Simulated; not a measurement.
# SiB3: one candidate structure, part 3 of 4

Aim: relax SiB3 from this start, Cu3Au (L1_2) type (Pm-3m, No. 221), and see where it ends.

DFT PBE, scalar-relativistic, plane waves, PAW. Earlier steps stand in the parts before.

## (7) Random kick, then relaxation

Atoms are moved at random (σ = 0.1 Å a coordinate) and the cell is strained at random by about 1.5 %.

input.yaml reads:

```yaml
crystal:
  lattice:
    - [-3.0568479495, -0.0040253198, -0.0108327605]
    - [-0.0108327605, -0.0186169625, -3.121256043]
    - [-0.0080506395, -6.2670320182, -0.037233925]
  atoms:
    - { symbol: Si, position: [1.0299741984, 1.0139548421, 0.9927137791] }
    - { symbol: Si, position: [0.975326511, 1.0016364985, 0.4910590587] }
    - { symbol: B, position: [1.0353014976, 0.5067941211, 0.7668186144] }
    - { symbol: B, position: [1.0302193052, 0.4656572016, 0.2370326226] }
    - { symbol: B, position: [0.4573488952, 0.5444994247, 0.5015805336] }
    - { symbol: B, position: [0.4753554396, 0.4724313524, 1.0101725526] }
    - { symbol: B, position: [0.4577777375, 1.014184603, 0.7478098402] }
    - { symbol: B, position: [0.5386964156, 0.9808419567, 0.2528129989] }
basis:
  ecutwfc: 420
kpoints:
  mp_grid: { grid: [8, 8, 4] }
hamiltonian:
  xc: pbe
scf:
  occupations: { method: gaussian, width: 0.1 }
output:
  forces: true
  stress: true
  eigenvalues: true
relax:
  adjacent_minimum: "off"
  f_tol: 0.015
  max_steps: 120
  cell: { stress_tol: 0.15 }
```

Started as:

```console
dft run input.yaml --threads 1 --pin off --max-ram 2560MiB --backend cpu --events-out ev --progress --plain --runs-dir out
```

The log of the run:

```text
Warning: RAYON_NUM_THREADS=1 ignored (pool sized by the plan → 1); use --threads N
Engine: dft, aarch64-unknown-linux-gnu
Pseudopotentials: kind: paw
Pseudopotential: Si, paw, valence charge 4, recommended cutoff 420 eV (normal), Si.paw
Pseudopotential: B, paw, valence charge 3, recommended cutoff 420 eV (normal), B.paw
Functional definition: PBE
  parameter kappa = 0.804
  parameter beta = 0.06672455060314922
  exchange = pbe_x(kappa = kappa, mu = beta*pi^2/3)
  correlation = pbe_c(beta = beta)
Crystal: 8 atoms, lattice volume = 59.792 Å³
Basis set: ecut = 420 eV, 1183 PW (Γ), exchange–correlation on 48×48×90 points (8 copies of the dense FFT grid, shifted against one another)
Bands: 21, of which v1, the nominal top of the filled ones, is band 13 counted from 1 (12 counted from 0)
Symmetry: 1 space group operations
Space group: P1 (ITA 1), of the structure as read, at distance tolerance 3.9e-5 Å
k-points: 132 of 256 (time reversal used)
Non-local potential: Si, projectors of the file, l = 0: 2, l = 1: 2, l = 2: 2
Non-local potential: B, projectors of the file, l = 0: 2, l = 1: 2, l = 2: 1
PAW form: soft (Blöchl's): semilocal exchange-correlation on the pseudo side does not see the compensation charge
PAW one-centre angular grid: Si, 110 points (default); XC on 64 Gauss nodes
PAW one-centre angular grid: B, 110 points (default); XC on 64 Gauss nodes
Initial density: superposition of atomic densities (neutral atoms: chi_scale 0, normalization atom), corrected by the library's trained network
Initial wavefunctions: pseudopotential atomic-orbital guess
Functional: x = pbe(κ = 0.804, μ = 0.2195149727645171), c = pbe(β = 0.06672455060314922)
SCF iter   1: F=—  HF=-2196.062774 eV  |F-HF|=—  |Δ(HF+E_count)|=         —  Δρ=5.20e-3  dr2=2.42e-2  ethr=1.77e-3  ⟨swp⟩=5.1  Hψ=14201  notcnv=0  defer=13
preconditioner: auto → Kerker (q_TF=auto, 2.375 Å⁻¹)  [metal: Δε(μ)=0.056 eV  Ē_g=10.706 eV  σ=0.100 eV  W_gap=0.30  n_scr=16 (ndim 8)  ℏωp=24.5 eV  f_vac=0.000  D(μ)=1.46/eV (n_scr^D=8)]
SCF iter   2: F=—  HF=-2196.059467 eV  |F-HF|=—  |Δ(HF+E_count)|=   3.31e-3  Δρ=2.85e-3  dr2=6.32e-3  ethr=9.32e-5  ⟨swp⟩=1.0  Hψ=3828  notcnv=0  defer=35
SCF iter   3: F=—  HF=-2196.058143 eV  |F-HF|=—  |Δ(HF+E_count)|=   1.32e-3  Δρ=3.61e-4  dr2=5.65e-5  ethr=2.43e-5  ⟨swp⟩=2.7  Hψ=4131  notcnv=0  defer=35
SCF iter   4: F=—  HF=-2196.058137 eV  |F-HF|=—  |Δ(HF+E_count)|=   6.46e-6  Δρ=6.69e-5  dr2=1.79e-6  ethr=2.17e-7  ⟨swp⟩=2.1  Hψ=4098  notcnv=0  defer=35
iter 5 did not close the SCF: its close was put off for the readings that it lacked (scf_convergence_deferred on its scf_iter line)
SCF iter   5: F=-2196.058137 eV  HF=-2196.058137 eV  |F-HF|=5.06e-9  |Δ(HF+E_count)|=   1.60e-7  Δρ=9.59e-6  dr2=4.45e-8  ethr=6.88e-9  ⟨swp⟩=1.3  Hψ=2849  notcnv=0  defer=35
SCF iter   6: F=-2196.058137 eV  HF=-2196.058137 eV  |F-HF|=1.12e-9  |Δ(HF+E_count)|=   2.02e-9  Δρ=1.48e-6  dr2=1.80e-9  ethr=1.71e-10  ⟨swp⟩=6.4  Hψ=11147  notcnv=0
SCF 1 converged in 6 iterations: F = -2196.058137 eV  dr2 = 1.80e-9
relax step   1: F+E_penalty+E_count = -2196.05813714 eV  Δ(F+E_penalty+E_count) = +0.000e0 eV  max|allowed force component| = 2.217e0 eV/Å  Δτ_max = 0.0000 Å  P = +9.303 GPa  Ω = 59.792 Å³  (6 SCF iters, dr2 threshold 1.00e-7 eV, accepted)
Crystal: 8 atoms, lattice volume = 60.834 Å³
Basis set: ecut = 420 eV, 1201 PW (Γ), exchange–correlation on 48×48×90 points (8 copies of the dense FFT grid, shifted against one another)
Initial density: handed on by an earlier stage of this run
Initial wavefunctions: those handed on with the density
iter 1 solved again at ethr=1.40e-4 eV; its pass at ethr=3.10e-3 eV (dr2=3.64e-2 eV) is discarded
SCF iter   1: F=—  HF=-2196.430495 eV  |F-HF|=—  |Δ(HF+E_count)|=         —  Δρ=6.45e-3  dr2=3.71e-2  ethr=1.40e-4  ⟨swp⟩=1.3  Hψ=17465  notcnv=0
preconditioner: auto → Kerker (q_TF=auto, 2.368 Å⁻¹)  [metal: Δε(μ)=0.049 eV  Ē_g=10.584 eV  σ=0.100 eV  W_gap=0.26  n_scr=16 (ndim 8)  ℏωp=24.3 eV  f_vac=0.000  D(μ)=1.41/eV (n_scr^D=8)]
SCF iter   2: F=—  HF=-2196.423819 eV  |F-HF|=—  |Δ(HF+E_count)|=   6.68e-3  Δρ=3.59e-3  dr2=9.96e-3  ethr=1.40e-4  ⟨swp⟩=1.0  Hψ=2772  notcnv=0
SCF iter   3: F=—  HF=-2196.421078 eV  |F-HF|=—  |Δ(HF+E_count)|=   2.74e-3  Δρ=4.00e-4  dr2=7.88e-5  ethr=3.83e-5  ⟨swp⟩=2.2  Hψ=4333  notcnv=0
SCF iter   4: F=—  HF=-2196.421062 eV  |F-HF|=—  |Δ(HF+E_count)|=   1.60e-5  Δρ=7.98e-5  dr2=2.60e-6  ethr=3.03e-7  ⟨swp⟩=2.1  Hψ=4473  notcnv=0
SCF iter   5: F=-2196.421062 eV  HF=-2196.421062 eV  |F-HF|=3.01e-9  |Δ(HF+E_count)|=   1.16e-7  Δρ=7.17e-6  dr2=2.43e-8  ethr=3.08e-9  ⟨swp⟩=6.0  Hψ=12587  notcnv=0
SCF 2 converged in 5 iterations: F = -2196.421062 eV  dr2 = 2.43e-8
relax step   2: F+E_penalty+E_count = -2196.42106233 eV  Δ(F+E_penalty+E_count) = -3.629e-1 eV  max|allowed force component| = 1.803e0 eV/Å  Δτ_max = 0.0468 Å  P = +4.791 GPa  Ω = 60.834 Å³  energy of the carried Pulay correction = -1.567e-3 eV  (5 SCF iters, dr2 threshold 8.00e-7 eV, accepted)
Crystal: 8 atoms, lattice volume = 63.720 Å³
Basis set: ecut = 420 eV, 1245 PW (Γ), exchange–correlation on 48×48×90 points (8 copies of the dense FFT grid, shifted against one another)
iter 1 solved again at ethr=2.52e-3 eV; its pass at ethr=3.10e-3 eV (dr2=6.55e-1 eV) is discarded
SCF iter   1: F=—  HF=-2197.997350 eV  |F-HF|=—  |Δ(HF+E_count)|=         —  Δρ=2.49e-2  dr2=6.67e-1  ethr=2.52e-3  ⟨swp⟩=1.1  Hψ=19888  notcnv=0
preconditioner: auto → Kerker (q_TF=auto, 2.350 Å⁻¹)  [metal: Δε(μ)=0.016 eV  Ē_g=10.340 eV  σ=0.100 eV  W_gap=0.09  n_scr=16 (ndim 8)  ℏωp=23.7 eV  f_vac=0.000  D(μ)=2.01/eV (n_scr^D=16)]
SCF iter   2: F=—  HF=-2197.884744 eV  |F-HF|=—  |Δ(HF+E_count)|=   1.13e-1  Δρ=1.36e-2  dr2=1.64e-1  ethr=2.52e-3  ⟨swp⟩=1.0  Hψ=2778  notcnv=0
SCF iter   3: F=—  HF=-2197.842278 eV  |F-HF|=—  |Δ(HF+E_count)|=   4.25e-2  Δρ=1.75e-3  dr2=1.67e-3  ethr=6.32e-4  ⟨swp⟩=3.0  Hψ=5285  notcnv=0  defer=1
SCF iter   4: F=—  HF=-2197.841907 eV  |F-HF|=—  |Δ(HF+E_count)|=   3.72e-4  Δρ=3.21e-4  dr2=4.54e-5  ethr=6.41e-6  ⟨swp⟩=2.1  Hψ=4490  notcnv=0  defer=1
SCF iter   5: F=—  HF=-2197.841906 eV  |F-HF|=—  |Δ(HF+E_count)|=   7.73e-7  Δρ=3.58e-5  dr2=7.16e-7  ethr=3.08e-9  ⟨swp⟩=4.8  Hψ=14658  notcnv=0
SCF iter   6: F=-2197.841906 eV  HF=-2197.841906 eV  |F-HF|=7.36e-9  |Δ(HF+E_count)|=   2.10e-8  Δρ=7.37e-6  dr2=3.01e-8  ethr=2.75e-9  ⟨swp⟩=2.0  Hψ=9049  notcnv=0
SCF 3 converged in 6 iterations: F = -2197.841906 eV  dr2 = 3.01e-8
relax step   3: F+E_penalty+E_count = -2197.84190595 eV  Δ(F+E_penalty+E_count) = -1.421e0 eV  max|allowed force component| = 2.024e0 eV/Å  Δτ_max = 0.1846 Å  P = -2.005 GPa  Ω = 63.720 Å³  energy of the carried Pulay correction = -5.765e-3 eV  (6 SCF iters, dr2 threshold 8.00e-7 eV, accepted)
[... from here on, the SCF cycles and remarks between the steps are left out ...]
relax step   4: F+E_penalty+E_count = -2198.97312200 eV  Δ(F+E_penalty+E_count) = -1.131e0 eV  max|allowed force component| = 2.323e0 eV/Å  Δτ_max = 0.1966 Å  P = -0.439 GPa  Ω = 66.071 Å³  energy of the carried Pulay correction = -9.045e-3 eV  (6 SCF iters, dr2 threshold 8.00e-7 eV, accepted)
relax step   5: F+E_penalty+E_count = -2200.38592606 eV  Δ(F+E_penalty+E_count) = -1.413e0 eV  max|allowed force component| = 3.174e0 eV/Å  Δτ_max = 0.2000 Å  P = +6.906 GPa  Ω = 65.268 Å³  energy of the carried Pulay correction = -7.939e-3 eV  (6 SCF iters, dr2 threshold 8.00e-7 eV, accepted)
relax step   6: F+E_penalty+E_count = -2201.35191101 eV  Δ(F+E_penalty+E_count) = -9.660e-1 eV  max|allowed force component| = 2.093e0 eV/Å  Δτ_max = 0.1973 Å  P = +11.382 GPa  Ω = 64.861 Å³  energy of the carried Pulay correction = -7.372e-3 eV  (6 SCF iters, dr2 threshold 8.00e-7 eV, accepted)
relax step   7: F+E_penalty+E_count = -2202.25839895 eV  Δ(F+E_penalty+E_count) = -9.065e-1 eV  max|allowed force component| = 9.094e-1 eV/Å  Δτ_max = 0.2000 Å  P = +3.910 GPa  Ω = 66.538 Å³  energy of the carried Pulay correction = -9.682e-3 eV  (6 SCF iters, dr2 threshold 8.00e-7 eV, accepted)
relax step   8: F+E_penalty+E_count = -2202.62758858 eV  Δ(F+E_penalty+E_count) = -3.692e-1 eV  max|allowed force component| = 8.459e-1 eV/Å  Δτ_max = 0.1928 Å  P = +0.347 GPa  Ω = 68.107 Å³  energy of the carried Pulay correction = -1.179e-2 eV  (6 SCF iters, dr2 threshold 8.00e-7 eV, accepted)
relax step   9: F+E_penalty+E_count = -2203.10491906 eV  Δ(F+E_penalty+E_count) = -4.773e-1 eV  max|allowed force component| = 6.572e-1 eV/Å  Δτ_max = 0.1410 Å  P = -0.654 GPa  Ω = 69.555 Å³  energy of the carried Pulay correction = -1.369e-2 eV  (6 SCF iters, dr2 threshold 8.00e-7 eV, accepted)
relax step  10: F+E_penalty+E_count = -2203.16875179 eV  Δ(F+E_penalty+E_count) = -6.383e-2 eV  max|allowed force component| = 7.291e-1 eV/Å  Δτ_max = 0.1444 Å  P = +1.664 GPa  Ω = 69.689 Å³  energy of the carried Pulay correction = -1.386e-2 eV  (6 SCF iters, dr2 threshold 8.00e-7 eV, accepted)
relax step  11: F+E_penalty+E_count = -2203.37981991 eV  Δ(F+E_penalty+E_count) = -2.111e-1 eV  max|allowed force component| = 5.154e-1 eV/Å  Δτ_max = 0.2000 Å  P = -0.069 GPa  Ω = 69.923 Å³  energy of the carried Pulay correction = -1.416e-2 eV  (6 SCF iters, dr2 threshold 8.00e-7 eV, accepted)
relax step  12: F+E_penalty+E_count = -2203.50002140 eV  Δ(F+E_penalty+E_count) = -1.202e-1 eV  max|allowed force component| = 8.941e-1 eV/Å  Δτ_max = 0.0837 Å  P = -0.880 GPa  Ω = 69.944 Å³  energy of the carried Pulay correction = -1.419e-2 eV  (5 SCF iters, dr2 threshold 8.00e-7 eV, accepted)
relax step  13: F+E_penalty+E_count = -2203.54053941 eV  Δ(F+E_penalty+E_count) = -4.052e-2 eV  max|allowed force component| = 8.605e-1 eV/Å  Δτ_max = 0.1828 Å  P = +0.510 GPa  Ω = 69.823 Å³  energy of the carried Pulay correction = -1.403e-2 eV  (6 SCF iters, dr2 threshold 8.00e-7 eV, accepted)
relax step  14: F+E_penalty+E_count = -2203.91622805 eV  Δ(F+E_penalty+E_count) = -3.757e-1 eV  max|allowed force component| = 5.020e-1 eV/Å  Δτ_max = 0.1912 Å  P = +0.993 GPa  Ω = 70.258 Å³  energy of the carried Pulay correction = -1.459e-2 eV  (6 SCF iters, dr2 threshold 8.00e-7 eV, accepted)
relax step  15: F+E_penalty+E_count = -2203.98903136 eV  Δ(F+E_penalty+E_count) = -7.280e-2 eV  max|allowed force component| = 3.382e-1 eV/Å  Δτ_max = 0.1601 Å  P = -0.655 GPa  Ω = 70.456 Å³  energy of the carried Pulay correction = -1.485e-2 eV  (6 SCF iters, dr2 threshold 8.00e-7 eV, accepted)
relax step  16: F+E_penalty+E_count = -2204.00295388 eV  Δ(F+E_penalty+E_count) = -1.392e-2 eV  max|allowed force component| = 3.964e-1 eV/Å  Δτ_max = 0.0593 Å  P = -0.221 GPa  Ω = 70.242 Å³  energy of the carried Pulay correction = -1.457e-2 eV  (5 SCF iters, dr2 threshold 8.00e-7 eV, accepted)
relax step  17: F+E_penalty+E_count = -2204.01699701 eV  Δ(F+E_penalty+E_count) = -1.404e-2 eV  max|allowed force component| = 8.382e-2 eV/Å  Δτ_max = 0.0440 Å  P = +0.130 GPa  Ω = 70.205 Å³  energy of the carried Pulay correction = -1.453e-2 eV  (5 SCF iters, dr2 threshold 8.00e-7 eV, accepted)
relax step  18: F+E_penalty+E_count = -2204.01701268 eV  Δ(F+E_penalty+E_count) = -1.567e-5 eV  max|allowed force component| = 7.659e-2 eV/Å  Δτ_max = 0.0213 Å  P = +0.000 GPa  Ω = 70.260 Å³  energy of the carried Pulay correction = -1.460e-2 eV  (5 SCF iters, dr2 threshold 8.00e-7 eV, accepted)
relax step  19: F+E_penalty+E_count = -2204.01877856 eV  Δ(F+E_penalty+E_count) = -1.766e-3 eV  max|allowed force component| = 2.200e-2 eV/Å  Δτ_max = 0.0151 Å  P = +0.066 GPa  Ω = 70.248 Å³  energy of the carried Pulay correction = -1.458e-2 eV  (4 SCF iters, dr2 threshold 8.00e-7 eV, accepted)
relax step  20: F+E_penalty+E_count = -2204.01901958 eV  Δ(F+E_penalty+E_count) = -2.410e-4 eV  max|allowed force component| = 8.637e-3 eV/Å  Δτ_max = 0.0079 Å  P = -0.001 GPa  Ω = 70.288 Å³  energy of the carried Pulay correction = -1.463e-2 eV  (5 SCF iters, dr2 threshold 1.13e-7 eV, accepted)
relax step  21: F+E_penalty+E_count = -2204.08677277 eV  Δ(F+E_penalty+E_count) = -6.775e-2 eV  max|allowed force component| = 2.060e-2 eV/Å  Δτ_max = 0.0000 Å  P = +0.853 GPa  Ω = 70.288 Å³  stress off target by 1.77e0 GPa  SCF on the basis re-selected at this cell (its energy is not comparable with the rows above)  (5 SCF iters)
relax step  22: F+E_penalty+E_count = -2204.08795355 eV  Δ(F+E_penalty+E_count) = -1.181e-3 eV  max|allowed force component| = 2.776e-2 eV/Å  Δτ_max = 0.0054 Å  P = -0.039 GPa  Ω = 70.600 Å³  energy of the carried Pulay correction = -4.739e-4 eV  (5 SCF iters, dr2 threshold 8.00e-7 eV, accepted)
relax step  23: F+E_penalty+E_count = -2204.08769000 eV  Δ(F+E_penalty+E_count) = +2.635e-4 eV  max|allowed force component| = 3.008e-2 eV/Å  Δτ_max = 0.0164 Å  P = -0.028 GPa  Ω = 70.598 Å³  energy of the carried Pulay correction = -4.731e-4 eV  (5 SCF iters, dr2 threshold 1.47e-7 eV, rejected (line search))
relax step  24: F+E_penalty+E_count = -2204.08813436 eV  Δ(F+E_penalty+E_count) = -1.808e-4 eV  max|allowed force component| = 9.290e-3 eV/Å  Δτ_max = 0.0052 Å  P = -0.038 GPa  Ω = 70.606 Å³  energy of the carried Pulay correction = -4.788e-4 eV  (6 SCF iters, accepted)
iter 1 solved again at ethr=5.16e-7 eV; its pass at ethr=3.10e-3 eV (dr2=1.34e-4 eV) is discarded
SCF iter   1: F=—  HF=-2204.088666 eV  |F-HF|=—  |Δ(HF+E_count)|=         —  Δρ=1.98e-5  dr2=2.75e-8  ethr=5.16e-7  ⟨swp⟩=3.1  Hψ=22871  notcnv=0
eigensolver tolerance schedule: the retry pair's looser diagonalisation over-reported the residual by 4878.69 of it (diagonalisation noise at 4.32 of the residual, at the tolerance the schedule requests for it); recorded, not acted on — ethr = c·dr2/N_el stays at c = 1.0e-1
preconditioner: auto → Kerker (q_TF=auto, 2.310 Å⁻¹)  [metal: Δε(μ)=0.013 eV  Ē_g=10.512 eV  σ=0.100 eV  W_gap=0.07  n_scr=14 (ndim 8)  ℏωp=22.5 eV  f_vac=0.000  D(μ)=1.14/eV (n_scr^D=2)]
SCF iter   2: F=—  HF=-2204.088635 eV  |F-HF|=—  |Δ(HF+E_count)|=   3.07e-5  Δρ=1.06e-5  dr2=7.99e-9  ethr=1.06e-10  ⟨swp⟩=2.7  Hψ=5093  notcnv=0
SCF iter   3: F=-2204.088635 eV  HF=-2204.088635 eV  |F-HF|=1.18e-10  |Δ(HF+E_count)|=   6.79e-8  Δρ=8.26e-7  dr2=1.81e-10  ethr=2.77e-12  ⟨swp⟩=4.6  Hψ=13275  notcnv=0
SCF 25 converged in 3 iterations: F = -2204.088635 eV  dr2 = 1.81e-10
relax step  25: F+E_penalty+E_count = -2204.08863502 eV  Δ(F+E_penalty+E_count) = -5.007e-4 eV  max|allowed force component| = 9.253e-3 eV/Å  Δτ_max = 0.0000 Å  P = -0.038 GPa  Ω = 70.606 Å³  stress off target by 8.41e-2 GPa  SCF on the basis re-selected at this cell (its energy is not comparable with the rows above)  (3 SCF iters)
basis re-selected at this cell: Δ(F+E_penalty+E_count) = -5.007e-4 eV, ΔP = +0.000 GPa vs the last step (what re-selecting the basis moved, of the pressure what is left beyond the Pulay correction that the steps carried, after the strain that the cell walked since its last selection, with what the two solves' SCF thresholds leave and, on support functions, any second-order correction that the steps lacked; it is no measure of the basis error at this ecutwfc). This SCF's stress stands 8.41e-2 GPa from its target on what of the cell is left free (relax.cell.stress_tol is 1.50e-1 GPa) and its largest allowed force component is 9.25e-3 eV/Å (relax.f_tol is 1.50e-2 eV/Å): within both
SCF converged after 3 iterations
Free energy (F): -2204.088635 eV
Harris-Foulkes:  -2204.088635 eV  (|F-HF|=1.18e-10)
Internal energy: -2204.082959 eV  (E = F + TS)
E sigma→0 (E₀):  -2204.085797 eV
Entropy (-TS):   -0.005676 eV (-0.710 meV/atom)
Fermi energy:    10.247638 eV
--- Per-component energies (eV) ---
  E_band       = 101.145054
  E_kinetic    = 378.795314
  E_local      = -151.962918  (includes V_loc(G=0)·N_el)
  E_nonlocal   = 119.270245
  E_hartree    = 50.695789
  E_xc         = -305.678154
  E_vxc        = -325.872822  (∫ρ·V_xc dr)
  E_paw        = -1496.568272  (= ΣΔE_a)
  E_vpaw       = -20.476333  (= ΣTr[D̂ρ^β])
  E_aug_tail   = -0.000005  (compensation charges beyond the density's cutoff)
  E_ewald      = -798.634958
  E_smearing   = -0.005676  (= −TS)
  E_closure    = 0.000000  (closes the sum)
  Σ components = -2204.088635   (vs F -2204.088635, Δ=0.00e0)
--- Forces (eV/Å), atoms counted from 1 ---
  atom   1  Si    -0.00399227     0.00524475     0.00041536
  atom   2  Si    -0.00096717     0.00314789    -0.00163268
  atom   3  B     -0.00057949    -0.00141095    -0.00197062
  atom   4  B      0.00330334    -0.00026278     0.00235354
  atom   5  B     -0.00122842     0.00056752     0.00183790
  atom   6  B      0.00403456     0.00339878    -0.00073274
  atom   7  B      0.00225333    -0.00142935     0.00342016
  atom   8  B     -0.00282537    -0.00925280    -0.00369140
  max |Σ_I F_I| component: 3.08e-6 eV/Å
--- Stress (GPa, compression-positive) ---
       -0.050134      -0.008350       0.016394
       -0.008350       0.013048      -0.002231
        0.016393      -0.002231      -0.076172
  P = ⅓ Tr σ = -0.0378 GPa (-0.378 kbar)
--- Band table (eV; the first three rows and the last of 132) ---
  k-point 0: bands = ["-5.4044", "-3.5876", "-1.7589", "3.8470", "4.1195", "5.6938", "5.9606", "6.6503", "7.7748", "8.4491", "8.5592", "8.6724", "10.9432", "11.5002", "11.9402", "12.8774", "13.3351", "14.3290", "15.3973", "16.1879", "16.8780"]
  k-point 1: bands = ["-5.3133", "-3.9498", "-1.1155", "2.2139", "5.2567", "5.7925", "6.3111", "6.7204", "7.5456", "8.2926", "8.6250", "8.9723", "10.9049", "11.3881", "12.1127", "12.7102", "13.3083", "14.1340", "14.9639", "15.8437", "16.6423"]
  k-point 2: bands = ["-5.1869", "-4.2673", "-0.2081", "1.0062", "5.4860", "5.8566", "6.3473", "7.3267", "7.6830", "7.9751", "8.6558", "9.1308", "10.5102", "11.8016", "12.2922", "12.3503", "13.2633", "13.6099", "15.0147", "15.6954", "16.1805"]
  k-point 131: bands = ["-0.2089", "0.6302", "0.9852", "1.2124", "2.3952", "2.5811", "2.8800", "3.7987", "4.4063", "5.0809", "5.9829", "6.8369", "6.9374", "7.7283", "8.8391", "11.0759", "13.0471", "15.9955", "16.8612", "17.7929", "18.4535"]
--- Relaxed structure (23 steps of the walk, 22 accepted, 2 SCFs on fresh bases) ---
  F+E_penalty+E_count = -2204.08863502 eV   max|allowed force component| = 9.253e-3 eV/Å   (the final SCF, on the basis selected at the relaxed cell)
  cell:  # Å, volume = 70.6058 Å³
    - [-3.2197351050578265, -0.017547427251487387, -0.030911770805886613]
    - [-0.03256066855411388, 0.1699908953671713, -3.0315546348781397]
    - [-0.03651368540327393, -7.254137534821154, 0.3484639220353251]
  atoms:
    - { symbol: Si, position: [0.8075663746401363, 0.8415194205956414, 0.908541033893536] }
    - { symbol: Si, position: [0.8615376118104248, 1.2469828990320448, 0.4382117751217005] }
    - { symbol: B, position: [1.3104269194779776, 0.3320812831564445, 0.8655212490875066] }
    - { symbol: B, position: [1.1988324584653223, 0.7409699644022513, 0.2717178095789688] }
    - { symbol: B, position: [0.34643013533294315, 0.7420589178276598, 0.5002100512332965] }
    - { symbol: B, position: [0.46985733796147394, 0.3872315995215406, 1.0990445901644081] }
    - { symbol: B, position: [0.31161656051976255, 0.8034390945545143, 0.736156249862962] }
    - { symbol: B, position: [0.6937326018919582, 0.9057168210099013, 0.18059724115762105] }
```

It took 6.7 min on 1 thread of Arm Neoverse V2, shared host; peak memory 0.43 GiB.

The steps of the relaxation:

| step | energy from step 1 (eV/cell) | largest force component (eV/Å) | pressure (GPa) | volume (Å³) |
| --- | --- | --- | --- | --- |
| 1 | 0.0000 | 2.2170 | 9.30 | 59.79 |
| 2 | -0.3629 | 1.8027 | 4.79 | 60.83 |
| 3 | -1.7838 | 2.0238 | -2.01 | 63.72 |
| 4 | -2.9150 | 2.3227 | -0.44 | 66.07 |
| 5 | -4.3278 | 3.1741 | 6.91 | 65.27 |
| 6 | -5.2938 | 2.0932 | 11.38 | 64.86 |
| 7 | -6.2003 | 0.9094 | 3.91 | 66.54 |
| 8 | -6.5695 | 0.8459 | 0.35 | 68.11 |
| 9 | -7.0468 | 0.6572 | -0.65 | 69.56 |
| 10 | -7.1106 | 0.7291 | 1.66 | 69.69 |
| 11 | -7.3217 | 0.5154 | -0.07 | 69.92 |
| 12 | -7.4419 | 0.8941 | -0.88 | 69.94 |
| 13 | -7.4824 | 0.8605 | 0.51 | 69.82 |
| 14 | -7.8581 | 0.5020 | 0.99 | 70.26 |
| 15 | -7.9309 | 0.3382 | -0.65 | 70.46 |
| 16 | -7.9448 | 0.3964 | -0.22 | 70.24 |
| 17 | -7.9589 | 0.0838 | 0.13 | 70.21 |
| 18 | -7.9589 | 0.0766 | 0.00 | 70.26 |
| 19 | -7.9606 | 0.0220 | 0.07 | 70.25 |
| 20 | -7.9609 | 0.0086 | 0.00 | 70.29 |
| 21 | -8.0286 | 0.0206 | 0.85 | 70.29 |
| 22 | -8.0298 | 0.0278 | -0.04 | 70.60 |
| 23 | -8.0296 | 0.0301 | -0.03 | 70.60 |
| 24 | -8.0300 | 0.0093 | -0.04 | 70.61 |
| 25 | -8.0305 | 0.0093 | -0.04 | 70.61 |

Step 1 is the start. Steps 21, 25 each repeat the geometry before them on a plane-wave basis chosen anew, so the energy can jump there without any move. Step 23 was tried and not accepted.

|  | before | after | change |
| --- | --- | --- | --- |
| a (Å) | 3.057 | 3.220 | +5.3 % |
| b (Å) | 3.121 | 3.036 | -2.7 % |
| c (Å) | 6.267 | 7.263 | +15.9 % |
| α (°) | 89.32 | 95.96 | +7.4 % |
| β (°) | 89.85 | 89.43 | -0.5 % |
| γ (°) | 89.60 | 88.85 | -0.8 % |
| volume (Å³/atom) | 7.47 | 8.83 | +18.1 % |
| shortest distance (Å) | 1.965 | 1.707 | -13.2 % |
| space group (0.01 Å) | P1 | P1 | same |

Against the unmoved cell on the same mesh the energy changed by -991.6 meV/atom and the volume by +15.9 %; the space group found is P1 at a tolerance of 0.1 Å. It fell into a lower structure: the start was a saddle or a shallow minimum. That structure is relaxed properly next.

[end of part 3 of 4]
